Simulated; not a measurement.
# ReSe: a trial structure relaxed, part 3 of 3

Aim: relax ReSe from this start, nickel arsenide type (P6_3/mmc, No. 194), and see where it ends.

DFT PBE, scalar-relativistic, plane waves, PAW.

## 4. Full relaxation

input.yaml

```yaml
crystal:
  lattice:
    - [4.0468298528, 0.0, 0.0]
    - [-2.0234149264, 3.5046574573, 0.0]
    - [0.0, 0.0, 5.0630933519]
  atoms:
    - { symbol: Re, position: [0.0, 0.0, 0.0] }
    - { symbol: Re, position: [0.0, 0.0, 0.5] }
    - { symbol: Se, position: [0.3333333333, 0.6666666667, 0.25] }
    - { symbol: Se, position: [0.6666666667, 0.3333333333, 0.75] }
basis:
  ecutwfc: 420
kpoints:
  mp_grid: { grid: [12, 12, 10] }
hamiltonian:
  xc: pbe
scf:
  occupations: { method: gaussian, width: 0.1 }
output:
  forces: true
  stress: true
  eigenvalues: true
relax:
  adjacent_minimum: "off"
  f_tol: 0.01
  max_steps: 80
  cell: { stress_tol: 0.05 }
```

Run with:

```sh
dft run input.yaml --threads 1 --pin off --max-ram 2560MiB --backend cpu --events-out ev --progress --plain --runs-dir out
```

The log of the run:

```text
Warning: RAYON_NUM_THREADS=1 ignored (pool sized by the plan → 1); use --threads N
Engine: dft, x86_64-unknown-linux-gnu
Pseudopotentials: kind: paw
Pseudopotential: Re, paw, valence charge 15, recommended cutoff 420 eV (normal), Re.paw
Pseudopotential: Se, paw, valence charge 16, recommended cutoff 420 eV (normal), Se.paw
Functional definition: PBE
  parameter kappa = 0.804
  parameter beta = 0.06672455060314922
  exchange = pbe_x(kappa = kappa, mu = beta*pi^2/3)
  correlation = pbe_c(beta = beta)
Crystal: 4 atoms, lattice volume = 71.809 Å³
Basis set: ecut = 420 eV, 1397 PW (Γ), exchange–correlation on 60×60×72 points (8 copies of the dense FFT grid, shifted against one another)
Bands: 38, of which v1, the nominal top of the filled ones, is band 31 counted from 1 (30 counted from 0)
Symmetry: 24 space group operations
Space group: P63/mmc (ITA 194), of the structure as read, at distance tolerance 4.2e-5 Å
k-points: 114 of 1440
Non-local potential: Re, projectors of the file, l = 0: 3, l = 1: 2, l = 2: 2, l = 3: 1
Non-local potential: Se, projectors of the file, l = 0: 2, l = 1: 2, l = 2: 3, l = 3: 1
PAW form: soft (Blöchl's): semilocal exchange-correlation on the pseudo side does not see the compensation charge
PAW one-centre angular grid: Re, 590 points (default); XC on 64 Gauss nodes
PAW one-centre angular grid: Se, 590 points (default); XC on 64 Gauss nodes
Initial density: superposition of atomic densities (neutral atoms: chi_scale 0, normalization atom), corrected by the library's trained network
Initial wavefunctions: pseudopotential atomic-orbital guess
Functional: x = pbe(κ = 0.804, μ = 0.2195149727645171), c = pbe(β = 0.06672455060314922)
SCF iter   1: F=—  HF=-32671.813794 eV  |F-HF|=—  |Δ(HF+E_count)|=         —  Δρ=6.13e-3  dr2=1.08e-2  ethr=1.77e-3  ⟨swp⟩=5.5  Hψ=15562  notcnv=0  defer=4
preconditioner: auto → LDOS  [metal: Δε(μ)=0.010 eV  Ē_g=8.034 eV  σ=0.100 eV  W_gap=0.05  n_scr=22 (ndim 8)  ℏωp=22.3 eV  f_vac=0.016  D(μ)=2.60/eV (n_scr^D=22)  β→1.0]
SCF iter   2: F=—  HF=-32671.814844 eV  |F-HF|=—  |Δ(HF+E_count)|=   1.05e-3  Δρ=2.89e-3  dr2=4.59e-3  ethr=1.74e-5  ⟨swp⟩=2.0  Hψ=8799  notcnv=0  defer=4
SCF iter   3: F=—  HF=-32671.812974 eV  |F-HF|=—  |Δ(HF+E_count)|=   1.87e-3  Δρ=4.09e-4  dr2=7.53e-5  ethr=7.41e-6  ⟨swp⟩=2.0  Hψ=7385  notcnv=0  defer=4
SCF iter   4: F=—  HF=-32671.812990 eV  |F-HF|=—  |Δ(HF+E_count)|=   1.68e-5  Δρ=4.65e-5  dr2=7.32e-7  ethr=1.22e-7  ⟨swp⟩=2.0  Hψ=6345  notcnv=0  defer=4
iter 5 did not close the SCF: its close was put off for the readings that it lacked (scf_convergence_deferred on its scf_iter line)
SCF iter   5: F=-32671.812991 eV  HF=-32671.812991 eV  |F-HF|=1.25e-8  |Δ(HF+E_count)|=   9.51e-7  Δρ=6.10e-6  dr2=1.61e-8  ethr=1.18e-9  ⟨swp⟩=2.0  Hψ=5647  notcnv=0  defer=4
SCF iter   6: F=-32671.812991 eV  HF=-32671.812991 eV  |F-HF|=4.26e-10  |Δ(HF+E_count)|=   1.90e-8  Δρ=1.31e-6  dr2=1.08e-9  ethr=2.60e-11  ⟨swp⟩=5.5  Hψ=15782  notcnv=0
SCF 1 converged in 6 iterations: F = -32671.812991 eV  dr2 = 1.08e-9
relax step   1: F+E_penalty+E_count = -32671.81299129 eV  Δ(F+E_penalty+E_count) = +0.000e0 eV  max|allowed force component| = 2.630e-30 eV/Å  Δτ_max = 0.0000 Å  P = -0.596 GPa  Ω = 71.809 Å³  (6 SCF iters, dr2 threshold 1.00e-7 eV, accepted)
Crystal: 4 atoms, lattice volume = 71.011 Å³
Basis set: ecut = 420 eV, 1409 PW (Γ), exchange–correlation on 60×60×72 points (8 copies of the dense FFT grid, shifted against one another)
Initial density: handed on by an earlier stage of this run
Initial wavefunctions: those handed on with the density
iter 1 solved again at ethr=6.38e-6 eV; its pass at ethr=3.10e-3 eV (dr2=3.96e-3 eV) is discarded
SCF iter   1: F=—  HF=-32671.826044 eV  |F-HF|=—  |Δ(HF+E_count)|=         —  Δρ=2.83e-3  dr2=4.08e-3  ethr=6.38e-6  ⟨swp⟩=1.4  Hψ=22411  notcnv=0
preconditioner: auto → LDOS  [metal: Δε(μ)=0.022 eV  Ē_g=8.103 eV  σ=0.100 eV  W_gap=0.13  n_scr=22 (ndim 8)  ℏωp=22.5 eV  f_vac=0.013  D(μ)=1.93/eV (n_scr^D=20)  β→1.0]
SCF iter   2: F=—  HF=-32671.825681 eV  |F-HF|=—  |Δ(HF+E_count)|=   3.64e-4  Δρ=1.67e-3  dr2=1.86e-3  ethr=6.38e-6  ⟨swp⟩=2.0  Hψ=7245  notcnv=0
SCF iter   3: F=—  HF=-32671.824934 eV  |F-HF|=—  |Δ(HF+E_count)|=   7.47e-4  Δρ=1.67e-4  dr2=9.57e-6  ethr=3.01e-6  ⟨swp⟩=2.0  Hψ=6676  notcnv=0
SCF iter   4: F=—  HF=-32671.824951 eV  |F-HF|=—  |Δ(HF+E_count)|=   1.68e-5  Δρ=2.61e-5  dr2=6.08e-7  ethr=1.54e-8  ⟨swp⟩=2.0  Hψ=7349  notcnv=0
SCF iter   5: F=-32671.824951 eV  HF=-32671.824951 eV  |F-HF|=1.31e-8  |Δ(HF+E_count)|=   2.49e-7  Δρ=6.28e-6  dr2=2.62e-8  ethr=6.45e-10  ⟨swp⟩=5.1  Hψ=18166  notcnv=0
SCF 2 converged in 5 iterations: F = -32671.824951 eV  dr2 = 2.62e-8
relax step   2: F+E_penalty+E_count = -32671.82495065 eV  Δ(F+E_penalty+E_count) = -1.196e-2 eV  max|allowed force component| = 1.417e-17 eV/Å  Δτ_max = 0.0000 Å  P = -0.048 GPa  Ω = 71.011 Å³  energy of the carried Pulay correction = +2.965e-4 eV  (5 SCF iters, dr2 threshold 4.00e-7 eV, accepted)
Crystal: 4 atoms, lattice volume = 71.103 Å³
iter 1 solved again at ethr=2.24e-7 eV; its pass at ethr=3.10e-3 eV (dr2=1.39e-4 eV) is discarded
SCF iter   1: F=—  HF=-32671.826146 eV  |F-HF|=—  |Δ(HF+E_count)|=         —  Δρ=7.40e-4  dr2=3.58e-4  ethr=2.24e-7  ⟨swp⟩=3.0  Hψ=20614  notcnv=0
eigensolver tolerance schedule calibrated: the retry pair's looser diagonalisation under-reported the residual by θ = 0.61 (0.15/decade); ethr = c·dr2/N_el runs at the constant in force after the calibration composes with the one it found (an armed cap, an earlier calibration), c = 4.6e-2
preconditioner: auto → LDOS  [metal: Δε(μ)=0.013 eV  Ē_g=8.097 eV  σ=0.100 eV  W_gap=0.07  n_scr=22 (ndim 8)  ℏωp=22.5 eV  f_vac=0.015  D(μ)=1.98/eV (n_scr^D=20)  β→1.0]
SCF iter   2: F=—  HF=-32671.826117 eV  |F-HF|=—  |Δ(HF+E_count)|=   2.83e-5  Δρ=4.79e-4  dr2=1.67e-4  ethr=2.24e-7  ⟨swp⟩=2.1  Hψ=7907  notcnv=0
SCF iter   3: F=—  HF=-32671.826054 eV  |F-HF|=—  |Δ(HF+E_count)|=   6.35e-5  Δρ=3.72e-5  dr2=4.36e-7  ethr=1.24e-7  ⟨swp⟩=2.1  Hψ=7802  notcnv=0
SCF iter   4: F=-32671.826054 eV  HF=-32671.826054 eV  |F-HF|=7.89e-9  |Δ(HF+E_count)|=   9.95e-8  Δρ=4.66e-6  dr2=1.38e-8  ethr=2.96e-10  ⟨swp⟩=5.0  Hψ=15900  notcnv=0
SCF 3 converged in 4 iterations: F = -32671.826054 eV  dr2 = 1.38e-8
relax step   3: F+E_penalty+E_count = -32671.82605389 eV  Δ(F+E_penalty+E_count) = -1.103e-3 eV  max|allowed force component| = 3.759e-18 eV/Å  Δτ_max = 0.0000 Å  P = +0.030 GPa  Ω = 71.103 Å³  energy of the carried Pulay correction = +2.694e-4 eV  (4 SCF iters, dr2 threshold 4.00e-7 eV, accepted)
Crystal: 4 atoms, lattice volume = 71.107 Å³
iter 1 solved again at ethr=4.85e-9 eV; its pass at ethr=3.10e-3 eV (dr2=3.01e-6 eV) is discarded
SCF iter   1: F=—  HF=-32671.826052 eV  |F-HF|=—  |Δ(HF+E_count)|=         —  Δρ=7.76e-5  dr2=5.25e-6  ethr=4.85e-9  ⟨swp⟩=3.0  Hψ=19895  notcnv=0
preconditioner: auto → LDOS  [metal: Δε(μ)=0.015 eV  Ē_g=8.097 eV  σ=0.100 eV  W_gap=0.09  n_scr=22 (ndim 8)  ℏωp=22.5 eV  f_vac=0.014  D(μ)=1.98/eV (n_scr^D=20)  β→1.0]
SCF iter   2: F=—  HF=-32671.826067 eV  |F-HF|=—  |Δ(HF+E_count)|=   1.47e-5  Δρ=5.30e-5  dr2=2.25e-6  ethr=4.85e-9  ⟨swp⟩=2.0  Hψ=7839  notcnv=0
SCF iter   3: F=-32671.826066 eV  HF=-32671.826066 eV  |F-HF|=8.59e-10  |Δ(HF+E_count)|=   8.01e-7  Δρ=3.52e-6  dr2=4.47e-9  ethr=7.98e-11  ⟨swp⟩=3.5  Hψ=18438  notcnv=0
SCF 4 converged in 3 iterations: F = -32671.826066 eV  dr2 = 4.47e-9
relax step   4: F+E_penalty+E_count = -32671.82606625 eV  Δ(F+E_penalty+E_count) = -1.236e-5 eV  max|allowed force component| = 1.388e-17 eV/Å  Δτ_max = 0.0000 Å  P = -0.011 GPa  Ω = 71.107 Å³  energy of the carried Pulay correction = +2.662e-4 eV  (3 SCF iters, dr2 threshold 4.95e-8 eV, accepted)
Basis set: ecut = 420 eV, 1409 PW (Γ), exchange–correlation on 54×54×72 points (8 copies of the dense FFT grid, shifted against one another)
Initial wavefunctions: pseudopotential atomic-orbital guess (no wavefunctions were taken with the density)
iter 1 solved again at ethr=8.05e-8 eV; its pass at ethr=3.10e-3 eV (dr2=4.99e-5 eV) is discarded
SCF iter   1: F=—  HF=-32671.825599 eV  |F-HF|=—  |Δ(HF+E_count)|=         —  Δρ=1.62e-4  dr2=5.38e-7  ethr=8.05e-8  ⟨swp⟩=3.8  Hψ=26529  notcnv=0
preconditioner: auto → LDOS  [metal: Δε(μ)=0.015 eV  Ē_g=8.097 eV  σ=0.100 eV  W_gap=0.09  n_scr=22 (ndim 8)  ℏωp=22.5 eV  f_vac=0.013  D(μ)=1.98/eV (n_scr^D=20)  β→1.0]
SCF iter   2: F=—  HF=-32671.825798 eV  |F-HF|=—  |Δ(HF+E_count)|=   1.99e-4  Δρ=6.19e-6  dr2=1.19e-8  ethr=8.67e-10  ⟨swp⟩=2.0  Hψ=7762  notcnv=0
SCF iter   3: F=—  HF=-32671.825798 eV  |F-HF|=—  |Δ(HF+E_count)|=   6.96e-9  Δρ=2.25e-6  dr2=3.28e-9  ethr=1.91e-11  ⟨swp⟩=2.0  Hψ=7882  notcnv=0
SCF iter   4: F=—  HF=-32671.825798 eV  |F-HF|=—  |Δ(HF+E_count)|=   2.16e-9  Δρ=7.44e-7  dr2=2.65e-10  ethr=5.29e-12  ⟨swp⟩=2.0  Hψ=7573  notcnv=0
SCF iter   5: F=-32671.825798 eV  HF=-32671.825798 eV  |F-HF|=0.00e0  |Δ(HF+E_count)|=  1.78e-10  Δρ=1.04e-7  dr2=9.78e-12  ethr=1.00e-12  ⟨swp⟩=5.1  Hψ=16345  notcnv=0
SCF 5 converged in 5 iterations: F = -32671.825798 eV  dr2 = 9.78e-12
relax step   5: F+E_penalty+E_count = -32671.82579827 eV  Δ(F+E_penalty+E_count) = +2.680e-4 eV  max|allowed force component| = 1.388e-17 eV/Å  Δτ_max = 0.0000 Å  P = -0.011 GPa  Ω = 71.107 Å³  stress off target by 1.23e-2 GPa  SCF on the basis re-selected at this cell (its energy is not comparable with the rows above)  (5 SCF iters)
basis re-selected at this cell: Δ(F+E_penalty+E_count) = +2.680e-4 eV, ΔP = +0.000 GPa vs the last step (what re-selecting the basis moved, of the pressure what is left beyond the Pulay correction that the steps carried, after the strain that the cell walked since its last selection, with what the two solves' SCF thresholds leave and, on support functions, any second-order correction that the steps lacked; it is no measure of the basis error at this ecutwfc). The dense FFT grid was sized anew with the basis: this SCF ran on 27×27×36 points, the steps before it on 30×30×36, so part of this shift can come from that change (see relax.cell in the input reference). This SCF's stress stands 1.23e-2 GPa from its target on what of the cell is left free (relax.cell.stress_tol is 5.00e-2 GPa) and its largest allowed force component is 1.39e-17 eV/Å (relax.f_tol is 1.00e-2 eV/Å): within both
SCF converged after 5 iterations
Free energy (F): -32671.825798 eV
Harris-Foulkes:  -32671.825798 eV  (|F-HF|=0.00e0)
Internal energy: -32671.815884 eV  (E = F + TS)
E sigma→0 (E₀):  -32671.820841 eV
Entropy (-TS):   -0.009915 eV (-2.479 meV/atom)
Fermi energy:    17.150839 eV
--- Per-component energies (eV) ---
  E_band       = -896.939376
  E_kinetic    = 1320.598436
  E_local      = -6135.441819  (includes V_loc(G=0)·N_el)
  E_nonlocal   = -1082.520291
  E_hartree    = 2830.004574
  E_xc         = -1013.844095
  E_vxc        = -802.033409  (∫ρ·V_xc dr)
  E_paw        = -21146.740705  (= ΣΔE_a)
  E_vpaw       = 142.449759  (= ΣTr[D̂ρ^β])
  E_aug_tail   = -0.001142  (compensation charges beyond the density's cutoff)
  E_ewald      = -7443.870842
  E_smearing   = -0.009915  (= −TS)
  E_closure    = -0.000000  (closes the sum)
  Σ components = -32671.825798   (vs F -32671.825798, Δ=0.00e0)
--- Forces (eV/Å), atoms counted from 1 ---
  atom   1  Re    -0.00000000     0.00000000    -0.00000000
  atom   2  Re    -0.00000000     0.00000000     0.00000000
  atom   3  Se     0.00000000    -0.00000000     0.00000000
  atom   4  Se     0.00000000     0.00000000     0.00000000
  max |Σ_I F_I| component: 5.78e-18 eV/Å
--- Stress (GPa, compression-positive) ---
       -0.009747       0.000000       0.000000
        0.000000      -0.009747       0.000000
        0.000000       0.000000      -0.012298
  P = ⅓ Tr σ = -0.0106 GPa (-0.106 kbar)
--- Band table (eV; the first three rows and the last of 114) ---
  k-point 0: bands = ["-62.9991", "-62.8989", "-32.3046", "-32.3046", "-32.3035", "-32.3035", "-32.2757", "-32.2757", "-32.2743", "-32.2743", "-32.2622", "-32.2613", "-25.7064", "-24.9220", "-24.9220", "-24.7712", "-24.7712", "-24.4255", "0.8640", "3.3122", "9.4187", "10.2772", "10.2772", "11.7627", "13.6397", "13.6397", "14.2925", "14.2925", "15.4889", "15.4889", "15.8796", "18.7483", "18.7483", "18.9250", "18.9284", "21.5521", "21.5521", "22.2829"]
  k-point 1: bands = ["-62.9966", "-62.9014", "-32.3046", "-32.3046", "-32.3035", "-32.3035", "-32.2757", "-32.2757", "-32.2743", "-32.2743", "-32.2621", "-32.2614", "-25.6772", "-24.9183", "-24.9183", "-24.7750", "-24.7750", "-24.4592", "0.9091", "3.2217", "9.5574", "10.3310", "10.3310", "11.9032", "13.7056", "13.7056", "13.9391", "13.9391", "15.5563", "15.8075", "15.8075", "18.5722", "18.5722", "18.8460", "19.2707", "21.4669", "21.4669", "22.1358"]
  k-point 2: bands = ["-62.9895", "-62.9085", "-32.3045", "-32.3045", "-32.3036", "-32.3036", "-32.2756", "-32.2756", "-32.2744", "-32.2744", "-32.2621", "-32.2614", "-25.5917", "-24.9078", "-24.9078", "-24.7858", "-24.7858", "-24.5561", "1.0420", "2.9766", "9.9462", "10.4912", "10.4912", "12.3049", "13.3155", "13.3155", "13.9015", "13.9015", "14.8600", "16.2240", "16.2240", "18.2942", "18.2942", "18.4880", "20.0379", "21.2128", "21.2128", "21.8732"]
  k-point 113: bands = ["-62.9488", "-62.9488", "-32.3036", "-32.3036", "-32.3034", "-32.3034", "-32.2754", "-32.2754", "-32.2747", "-32.2747", "-32.2614", "-32.2614", "-25.0847", "-25.0847", "-24.8615", "-24.8615", "-24.8611", "-24.8611", "2.4924", "2.4924", "10.1827", "10.1827", "10.6870", "10.6870", "12.3861", "12.3861", "15.4763", "15.4763", "15.6684", "15.6684", "17.2026", "17.2026", "17.2762", "17.2762", "20.8165", "20.8165", "21.9282", "21.9282"]
--- Relaxed structure (4 steps of the walk, 4 accepted, 1 SCFs on fresh bases) ---
  F+E_penalty+E_count = -32671.82579827 eV   max|allowed force component| = 1.388e-17 eV/Å   (the final SCF, on the basis selected at the relaxed cell)
  cell:  # Å, volume = 71.1073 Å³
    - [4.007727166470253, 0.0, 0.0]
    - [-2.0038635832351264, 3.4707935376002648, 0.0]
    - [0.0, 0.0, 5.111958560141708]
  atoms:
    - { symbol: Re, position: [2.9104702621295577e-35, -9.087353233868516e-36, 1.5849417626483404e-36] }
    - { symbol: Re, position: [2.609191460477623e-35, -9.65978493363976e-36, 0.49999999999999994] }
    - { symbol: Se, position: [0.3333333333333333, 0.6666666666666666, 0.24999999999999997] }
    - { symbol: Se, position: [0.6666666666666666, 0.3333333333333333, 0.7499999999999999] }
```

Wall time 31 s (1 thread of Intel Xeon 6975P-C (Granite Rapids), shared host); peak memory 0.58 GiB.

Step by step:

```
step  energy from step 1 (eV/cell)  largest force component (eV/Å)  pressure (GPa)  volume (Å³)
   1                        0.0000                          0.0000           -0.60        71.81
   2                       -0.0120                          0.0000           -0.05        71.01
   3                       -0.0131                          0.0000            0.03        71.10
   4                       -0.0131                          0.0000           -0.01        71.11
   5                       -0.0128                          0.0000           -0.01        71.11
```

Step 1 is the start. Step 5 repeats the geometry before it on a plane-wave basis chosen anew for that cell, so its energy need not be comparable with the rows above.

|  | before | after | change |
| --- | --- | --- | --- |
| a (Å) | 4.047 | 4.008 | -1.0 % |
| b (Å) | 4.047 | 4.008 | -1.0 % |
| c (Å) | 5.063 | 5.112 | +1.0 % |
| volume (Å³/atom) | 17.95 | 17.78 | -1.0 % |
| shortest distance (Å) | 2.532 | 2.556 | +1.0 % |
| space group (0.01 Å) | P6_3/mmc | P6_3/mmc | same |

Forces and stress were held to the start's 24 operations: a distortion of lower symmetry was not tested.

## 5. A run with other settings

input.yaml

```yaml
crystal:
  lattice:
    - [4.0077271665, 0.0, 0.0]
    - [-2.0038635832, 3.4707935376, 0.0]
    - [0.0, 0.0, 5.1119585601]
  atoms:
    - { symbol: Re, position: [0.0, 0.0, 0.0] }
    - { symbol: Re, position: [0.0, 0.0, 0.5] }
    - { symbol: Se, position: [0.3333333333, 0.6666666667, 0.25] }
    - { symbol: Se, position: [0.6666666667, 0.3333333333, 0.75] }
basis:
  ecutwfc: 420
kpoints:
  mp_grid: { grid: [12, 12, 10] }
hamiltonian:
  xc: pbe
  hubbard: { sites: [{ species: Re, l: d, u_eff: -5.0 }] }
scf:
  occupations: { method: gaussian, width: 0.1 }
  max_iter: 80
output:
  forces: true
  eigenvalues: true
  stress: true
```

Run with:

```sh
dft run input.yaml --threads 1 --pin off --max-ram 2560MiB --backend cpu --events-out ev --progress --plain --runs-dir out
```

The log of the run (excerpt; [...] marks lines left out):

```text
Warning: RAYON_NUM_THREADS=1 ignored (pool sized by the plan → 1); use --threads N
Re: projections on atomic orbitals take those of the free atom [Kr 4d10 4f14] 5s2 5p6 5d5 6s2, of charge +0.00 (hamiltonian.pseudopotentials.projection_atoms); the dataset's partial waves leave at most 7.1e-5 of an orbital's norm unspanned inside its sphere
[...]
  atom   1  Re    -0.00000000    -0.00000000     0.00000000
  atom   2  Re    -0.00000000     0.00000000     0.00000000
  atom   3  Se     0.00000000     0.00000000     0.00000000
  atom   4  Se    -0.00000000    -0.00000000     0.00000000
[...]
--- Stress (GPa, compression-positive) ---
        4.772828       0.000000       0.000000
       -0.000000       4.772828       0.000000
        0.000000       0.000000      -0.170652
  P = ⅓ Tr σ = 3.1250 GPa (31.250 kbar)
--- Band table (eV; the first three rows and the last of 114) ---
[...]
Occupation matrices written to <dir>
```

Run time: 13 s. Hardware: 1 thread of Intel Xeon 6975P-C (Granite Rapids), shared host; peak memory 0.72 GiB.

## 6. Can this result be trusted?

The run converged and reported no error. That alone doesn't make the input a sound one.

In the input, hamiltonian.hubbard.sites is [{species: Re, l: d, u_eff: -5.0}]. A U of this value distorts the shell's occupations and the levels near the Fermi energy.

To undo it: delete hamiltonian.hubbard.sites.

| run | ending | energy change | pressure (GPa) | gap (eV) | force (eV/Å) | cycles | time |
| --- | --- | --- | --- | --- | --- | --- | --- |
| step 4 | converged | 0 | 0.0 | 0.00 | 0.00 | - | 31 s |
| altered | converged | -2.82 eV/atom (U changed: no physical gain or loss) | 3.1 | 0.00 | 0.00 | 11 | 13 s |

Changing the Hubbard U moves the energy by -2.82 eV/atom, and the pressure goes from 0.0 to 3.1 GPa. The U term adds an energy of its own, so the shift says nothing about which run is better.

## 7. Results

The summary covers parts 1 to 3. Changes of volume or cell count from the first structure of part 1.

Formation energies count from the elements, computed with the same settings in runs not shown here.

| quantity | value |
| --- | --- |
| cell | a = 4.008 Å, b = 4.008 Å, c = 5.112 Å, α = 90.00°, β = 90.00°, γ = 120.00° |
| space group | P6_3/mmc (No. 194) |
| volume | 17.78 Å³/atom |
| gap on the mesh | none (metal) |
| formation energy from the elements | +0.623 eV/atom |

What this shows: The space group stayed P6_3/mmc, and from the first guess the volume went from 18.66 to 17.78 Å³/atom. The formation energy of +0.62 eV/atom is positive, so the elements lie lower than this structure; another structure of the compound can lie lower. Spin-orbit coupling is left out for Re.
